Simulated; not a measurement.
# MoS: energy against volume, part 2 of 4

The task, for MoS: follow energy and moments against volume.

DFT r2SCAN+U, scalar-relativistic, plane waves, PAW. The steps go on from the part before.

## (3) V/V0 = 0.92, start: ferromagnetic

Input file input.yaml:

```yaml
crystal:
  lattice:
    - [3.2998877256, 0.0, 0.0]
    - [0.0, 3.2998877256, 0.0]
    - [0.0, 0.0, 3.2998877256]
  atoms:
    - { symbol: Mo, position: [0.0, 0.0, 0.0], spin: 2.0 }
    - { symbol: S, position: [0.5, 0.5, 0.5] }
basis:
  ecutwfc: 500
kpoints:
  mp_grid: { grid: [12, 12, 12] }
hamiltonian:
  xc: r2scan
  hubbard: { sites: [{ species: Mo, l: d, u_eff: 4.38 }] }
scf:
  occupations: { method: gaussian, width: 0.1 }
output:
  forces: true
  stress: true
  eigenvalues: true
  populations: true
  write_density: true
  write_potential: true
  elf: true
  volumetric_format: npy
magnetization:
  spin_polarized: true
```

Run with:

```
> dft run input.yaml --threads 1 --pin off --max-ram 2560MiB --backend cpu --events-out ev --progress --plain --runs-dir out
```

Output:

```text
Warning: RAYON_NUM_THREADS=1 ignored (pool sized by the plan → 1); use --threads N
Mo: projections on atomic orbitals take those of the free atom [Ar 3d10] 4s2 4p6 4d5 5s1, of charge +0.00 (hamiltonian.pseudopotentials.projection_atoms); the dataset's partial waves leave at most 6.0e-6 of an orbital's norm unspanned inside its sphere
S: projections on atomic orbitals take those of the free atom [Ne] 3s2 3p4, of charge +0.00 (hamiltonian.pseudopotentials.projection_atoms); the dataset's partial waves leave at most 1.6e-7 of an orbital's norm unspanned inside its sphere
Engine: dft, x86_64-unknown-linux-gnu
Pseudopotentials: kind: paw
Pseudopotential: Mo, paw, valence charge 14, recommended cutoff 500 eV (meta_gga), Mo.paw
Pseudopotential: S, paw, valence charge 6, recommended cutoff 500 eV (meta_gga), S.paw
Functional definition: r2SCAN
  parameter k0 = 0.174
  parameter k1 = 0.065
  parameter a1 = 4.9479
  exchange = r2scan_x(k0 = k0, k1 = k1, a1 = a1)
  correlation = r2scan_c
Crystal: 2 atoms, lattice volume = 35.933 Å³
Basis set: ecut = 500 eV, 925 PW (Γ), exchange–correlation on 100×100×100 points (64 copies of the dense FFT grid, shifted against one another)
Bands: 15, of which v1, the nominal top of the filled ones, is band 10 counted from 1 (9 counted from 0)
Symmetry: 48 space group operations
Space group: Pm-3m (ITA 221), of the structure as read, at distance tolerance 3.3e-5 Å
Magnetic group: BNS 221.92 (UNI 1594), of the structure as read, at distance tolerance 3.3e-5 Å
k-points: 84 of 1728
Non-local potential: Mo, projectors of the file, l = 0: 3, l = 1: 2, l = 2: 2, l = 3: 1
Non-local potential: S, projectors of the file, l = 0: 2, l = 1: 2, l = 2: 2
PAW form: soft (Blöchl's): semilocal exchange-correlation on the pseudo side does not see the compensation charge
PAW frozen core: Mo, regenerated for the run's functional (the file was generated under x = pbe(κ = 0.804, μ = 0.2195149727645171), c = pbe(β = 0.06672455060314922))
PAW frozen core: S, regenerated for the run's functional (the file was generated under x = pbe(κ = 0.804, μ = 0.2195149727645171), c = pbe(β = 0.06672455060314922))
PAW one-centre angular grid: Mo, 590 points (default); XC on 160 Gauss nodes
PAW one-centre angular grid: S, 302 points (default); XC on 160 Gauss nodes
Initial density: superposition of atomic densities (chi_scale 0.1, normalization cell)
Starting moments: Σ|m| = 2 μB on 1 of 2 sites
Initial wavefunctions: pseudopotential atomic-orbital guess
Functional: x = r2scan, c = r2scan; τ floored in thin density (d = 2e-4 eV/Å³)
SCF iter   1: F=—  HF=-5868.629064 eV  |F-HF|=—  |Δ(HF+E_count)|=         —  Δρ=4.24e-2 (↑4.06e-2 ↓4.24e-2)  dr2=2.82e0  dr2_τ=5.95e-2  dr2_m=2.47e-1  M=2.631 μB ∫|m|=2.704 μB  β_m=1.00  ethr=3.10e-3  ⟨swp⟩=5.1  Hψ=13885  notcnv=0
preconditioner: auto → none  [metal: Δε(μ)=0.008 eV  Ē_g=9.365 eV  σ=0.100 eV  W_gap=0.05  n_scr=6 (ndim 8)  ℏωp=21.5 eV  f_vac=0.000  D(μ)=1.66/eV (n_scr^D=18)  sad-step TF]
SCF iter   2: F=—  HF=-5868.973939 eV  |F-HF|=—  |Δ(HF+E_count)|=   3.45e-1  Δρ=3.39e-2 (↑1.17e-2 ↓3.39e-2)  dr2=9.66e-1  dr2_τ=1.57e-2  dr2_m=1.07e-1  M=3.214 μB ∫|m|=3.414 μB  β_m=1.00  ethr=3.10e-3  ⟨swp⟩=2.3  Hψ=5741  notcnv=0  defer=122  κ⁻¹=1.0e0(r=1)
SCF iter   3: F=—  HF=-5869.225199 eV  |F-HF|=—  |Δ(HF+E_count)|=   2.51e-1  Δρ=2.59e-2 (↑2.59e-2 ↓2.07e-2)  dr2=4.21e-2  dr2_τ=3.20e-2  dr2_m=1.65e-1  M=3.820 μB ∫|m|=4.170 μB  β_m=1.00  ethr=3.10e-3  ⟨swp⟩=2.7  Hψ=4426  notcnv=0  defer=122  κ⁻¹=7.4e-3(r=2)
SCF iter   4: F=—  HF=-5869.699279 eV  |F-HF|=—  |Δ(HF+E_count)|=   4.74e-1  Δρ=7.56e-3 (↑7.56e-3 ↓6.43e-3)  dr2=1.83e-2  dr2_τ=1.23e-3  dr2_m=1.09e-2  M=3.997 μB ∫|m|=4.406 μB  β_m=1.00  ethr=2.11e-4  ⟨swp⟩=2.1  Hψ=5678  notcnv=0  defer=118  κ⁻¹=5.0e-3(r=3)
SCF iter   5: F=—  HF=-5869.926074 eV  |F-HF|=—  |Δ(HF+E_count)|=   2.27e-1  Δρ=2.23e-3 (↑1.81e-3 ↓2.23e-3)  dr2=3.27e-3  dr2_τ=2.05e-4  dr2_m=6.08e-4  M=4.000 μB ∫|m|=4.466 μB  β_m=1.20  ethr=9.17e-5  ⟨swp⟩=2.5  Hψ=4918  notcnv=0  defer=118
Mixer restart at iter 5: flushing history
spin-set hold released at iteration 5 (site moments contracting): the magnetisation degrees of freedom join the quasi-Newton model from the next iteration; the mixer history was flushed
SCF iter   6: F=—  HF=-5870.043472 eV  |F-HF|=—  |Δ(HF+E_count)|=   1.17e-1  Δρ=1.60e-3 (↑1.60e-3 ↓1.10e-3)  dr2=8.26e-4  dr2_τ=9.34e-5  dr2_m=3.52e-4  M=4.000 μB ∫|m|=4.517 μB  β_m=1.20  ethr=1.64e-5  ⟨swp⟩=2.2  Hψ=4167  notcnv=0  defer=118  κ⁻¹=1.0e0(r=1)
SCF iter   7: F=—  HF=-5870.161439 eV  |F-HF|=—  |Δ(HF+E_count)|=   1.18e-1  Δρ=1.45e-3 (↑4.61e-4 ↓1.45e-3)  dr2=7.91e-4  dr2_τ=9.63e-5  dr2_m=2.57e-4  M=4.000 μB ∫|m|=4.595 μB  β_m=1.20  ethr=4.13e-6  ⟨swp⟩=2.2  Hψ=4811  notcnv=0  defer=117  κ⁻¹=4.9e-2(r=2)
SCF iter   8: F=—  HF=-5870.166234 eV  |F-HF|=—  |Δ(HF+E_count)|=   4.79e-3  Δρ=2.55e-4 (↑2.55e-4 ↓2.47e-4)  dr2=8.03e-5  dr2_τ=1.17e-5  dr2_m=8.59e-7  M=4.000 μB ∫|m|=4.601 μB  β_m=1.20  ethr=3.96e-6  ⟨swp⟩=2.6  Hψ=4371  notcnv=0  defer=116  κ⁻¹=1.5e-2(r=3)
SCF iter   9: F=—  HF=-5870.166301 eV  |F-HF|=—  |Δ(HF+E_count)|=   6.74e-5  Δρ=1.47e-4 (↑1.47e-4 ↓1.30e-4)  dr2=2.07e-5  dr2_τ=3.88e-7  dr2_m=7.73e-8  M=4.000 μB ∫|m|=4.603 μB  β_m=1.20  ethr=4.01e-7  ⟨swp⟩=2.2  Hψ=3298  notcnv=0  defer=113  κ⁻¹=3.2e-4(r=4)
SCF iter  10: F=—  HF=-5870.166355 eV  |F-HF|=—  |Δ(HF+E_count)|=   5.40e-5  Δρ=5.16e-5 (↑5.16e-5 ↓4.75e-5)  dr2=1.01e-6  dr2_τ=1.13e-7  dr2_m=2.62e-7  M=4.000 μB ∫|m|=4.604 μB  β_m=1.20  ethr=1.03e-7  ⟨swp⟩=2.8  Hψ=3989  notcnv=0  defer=113  κ⁻¹=5.5e-5(r=5)
SCF iter  11: F=—  HF=-5870.166362 eV  |F-HF|=—  |Δ(HF+E_count)|=   6.27e-6  Δρ=2.35e-5 (↑2.08e-5 ↓2.35e-5)  dr2=4.55e-7  dr2_τ=1.35e-8  dr2_m=2.13e-8  M=4.000 μB ∫|m|=4.605 μB  β_m=1.20  ethr=5.03e-9  ⟨swp⟩=2.0  Hψ=3710  notcnv=0  defer=113  κ⁻¹=1.1e-5(r=6)
SCF iter  12: F=-5870.166362 eV  HF=-5870.166362 eV  |F-HF|=6.14e-9  |Δ(HF+E_count)|=   4.98e-7  Δρ=7.11e-6 (↑7.11e-6 ↓6.89e-6)  dr2=3.76e-8  dr2_τ=1.27e-9  dr2_m=2.95e-9  M=4.000 μB ∫|m|=4.605 μB  ethr=5.00e-10  ⟨swp⟩=8.5  Hψ=15380  notcnv=0
SCF 1 converged in 12 iterations: F = -5870.166362 eV  dr2 = 3.76e-8
this state was not tested for a lower state beside it, because the mixer in use, unlike msr1, does not test its closes by its own steps (another_mixer; see scf.mixing.algorithm and scf.lower_state_search)
SCF converged after 12 iterations
Magnetization: 4.0000 μB (12.0000 up, 8.0000 down)
Absolute magnetization: 4.6045 μB (∫|ρ↑−ρ↓|, with the PAW one-centre terms)
Spin contamination: 0.2498 ħ² per cell (⟨S²⟩ above its minimum at these occupations)
Per-site moments (μB) at R_I (Å): [(3.506295045270359, 1.178836972502497), (-0.2820849818331743, 1.178836972502497)]
Free energy (F): -5870.166362 eV
Harris-Foulkes:  -5870.166362 eV  (|F-HF|=6.14e-9)
Internal energy: -5870.164369 eV  (E = F + TS)
E sigma→0 (E₀):  -5870.165366 eV
Entropy (-TS):   -0.001993 eV (-0.997 meV/atom)
Fermi energy:    13.467406 eV
--- Per-component energies (eV) ---
  E_band       = -138.713341
  E_kinetic    = 550.896272
  E_local      = -1163.217672  (includes V_loc(G=0)·N_el)
  E_nonlocal   = 178.246159
  E_hartree    = 393.156739
  E_xc         = -270.330624
  E_vxc        = -351.111783  (∫ρ·V_xc dr)
  E_hubbard    = 1.549338  (on-site DFT+U / exact-exchange correction)
  E_vhub       = -7.672456  (the Hubbard potential's part of the band-sum identity)
  E_paw        = -3829.982964  (= ΣΔE_a)
  E_vpaw       = -154.028309  (= ΣTr[D̂ρ^β])
  E_aug_tail   = 0.000004  (compensation charges beyond the density's cutoff)
  E_vtau       = 21.855339  (kinetic-family band-sum trace: ∫τ·v_τ [+ j·A + Jᵃ·Aᵃ] dr)
  E_ewald      = -1730.150651
  E_core_change = -0.330970  (= ΣΔE_core)
  E_smearing   = -0.001993  (= −TS)
  E_closure    = 0.000000  (closes the sum)
  Σ components = -5870.166362   (vs F -5870.166362, Δ=0.00e0)
--- Forces (eV/Å), atoms counted from 1 ---
  atom   1  Mo    -0.00000000    -0.00000000     0.00000000
  atom   2  S      0.00000000     0.00000000     0.00000000
  max |Σ_I F_I| component: 6.71e-30 eV/Å
--- Stress (GPa, compression-positive) ---
        8.168833       0.000000       0.000000
        0.000000       8.168833       0.000000
        0.000000       0.000000       8.168833
  P = ⅓ Tr σ = 8.1688 GPa (81.688 kbar)
--- Band table (eV; the first three rows and the last of 168) ---
  k-point 0 ↑: bands = ["-50.4252", "-23.9707", "-23.9707", "-23.9707", "-1.8938", "7.3165", "7.3165", "11.2120", "11.2120", "11.2120", "11.2971", "11.2971", "11.2971", "14.7118", "22.2331"]
  k-point 1 ↑: bands = ["-50.4244", "-23.9835", "-23.9697", "-23.9697", "-1.8242", "7.3063", "7.3512", "10.5253", "10.5253", "10.9444", "11.2278", "12.0298", "12.0298", "15.1772", "21.9971"]
  k-point 2 ↑: bands = ["-50.4229", "-24.0180", "-23.9669", "-23.9669", "-1.6247", "7.1337", "7.4483", "9.8755", "9.8755", "10.4884", "11.2712", "12.8184", "12.8184", "16.0795", "21.4068"]
  k-point 83 ↓: bands = ["-47.3563", "-20.6123", "-20.6123", "-20.6123", "0.4669", "7.8745", "7.8745", "7.8745", "17.5793", "17.5793", "17.5793", "19.8889", "19.8889", "19.8889", "20.1793"]
Occupation matrices written to <dir>
--- Löwdin populations: 2 sites ---
  site symbol       q [e]    m [muB]
     0     Mo     13.3922     4.3220
     1      S      6.4956    -0.3876
  spilling = 0.005614 (of n_electrons = 20.000000)
```

Wall time 41 s (1 thread of Intel Xeon at 2.50GHz (Skylake/Cascade Lake), shared host); peak memory 0.5 GiB.

Per atom:

```csv
atom,moment in the atom's sphere (μB),Löwdin electrons
Mo1,3.51,13.39
S2,-0.28,6.50
```

Density in a lattice plane of the grid's cell (edges 3.30 and 3.30 Å, at 0.000 of the third edge), which holds Mo.

Ten even steps from '0' (0.11 e/Å³) to '9' (6.47 e/Å³):
```
999864200000000000246899
998753100000000000135789
776532100000000000123567
543211000000000000011234
221100000000000000000112
000000000000000000000000
000000000000000000000000
000000000000000000000000
000000000000000000000000
000000000000000000000000
000000000000000000000000
000000000000000000000000
000000000000000000000000
000000000000000000000000
221100000000000000000112
543211000000000000011234
776532100000000000123567
998753100000000000135789
999864200000000000246899
999964210000000001246999
```
Columns run along the first of these edges and rows up along the second, over one cell in 24 and 20 even steps from the bottom left corner. Atoms in the plane (fractional): Mo at (0.00, 0.00).

ELF in the same plane.

Ten even steps from '0' (0.08) to '9' (0.74):
```
457999853210001235899975
789998742110001124789998
999987532100000123578999
999875321000000012357899
887643210000000001234678
554321100000000000112345
322111000000000000011122
111100000000000000000111
100000000000000000000000
000000000000000000000000
100000000000000000000000
111100000000000000000111
322111000000000000011122
554321100000000000112345
887643210000000001234678
999875321000000012357899
999987532100000123578999
789998742110001124789998
457999853210001235899975
246999864210001246899964
```
Columns run along the first of these edges and rows up along the second, over one cell in 24 and 20 even steps from the bottom left corner. Atoms in the plane (fractional): Mo at (0.00, 0.00).

Both are smooth fields of the valence electrons: close to the nuclei they are not physical.

Spin density (up less down) in a lattice plane of the grid's cell (edges 3.30 and 3.30 Å, at 0.000 of the third edge), which holds Mo.

Values in e/Å³, 12 rows by 12 columns:
```
0.87 0.85 0.85 0.52 0.23 0.10 0.08 0.10 0.23 0.52 0.85 0.85
0.94 0.85 0.61 0.32 0.15 0.08 0.06 0.08 0.15 0.32 0.61 0.85
0.63 0.52 0.32 0.18 0.09 0.05 0.03 0.05 0.09 0.18 0.32 0.52
0.26 0.23 0.15 0.09 0.05 0.02 0.01 0.02 0.05 0.09 0.15 0.23
0.12 0.10 0.08 0.05 0.02 0.00 0.00 0.00 0.02 0.05 0.08 0.10
0.09 0.08 0.06 0.03 0.01 0.00 0.00 0.00 0.01 0.03 0.06 0.08
0.12 0.10 0.08 0.05 0.02 0.00 0.00 0.00 0.02 0.05 0.08 0.10
0.26 0.23 0.15 0.09 0.05 0.02 0.01 0.02 0.05 0.09 0.15 0.23
0.63 0.52 0.32 0.18 0.09 0.05 0.03 0.05 0.09 0.18 0.32 0.52
0.94 0.85 0.61 0.32 0.15 0.08 0.06 0.08 0.15 0.32 0.61 0.85
0.87 0.85 0.85 0.52 0.23 0.10 0.08 0.10 0.23 0.52 0.85 0.85
0.97 0.87 0.94 0.63 0.26 0.12 0.09 0.12 0.26 0.63 0.94 0.87
```
Columns run along the first of these edges and rows up along the second, over one cell in 12 and 12 even steps from the bottom left corner. Atoms in the plane (fractional): Mo at (0.00, 0.00).

Outside the cores ELF peaks at 0.86 in the shell around S, 0.8 Å from S.

This run gives -2935.0827 eV/atom at zero smearing, pressure 8.17 GPa and no gap on the mesh. Site moments in spheres: Mo +3.51, S -0.28 μB; cell moment 4.00 μB. The log warns that the count of filled bands differs between k-points; that the state wasn't tested for a lower one.

(Continued in part 3 of 4.)
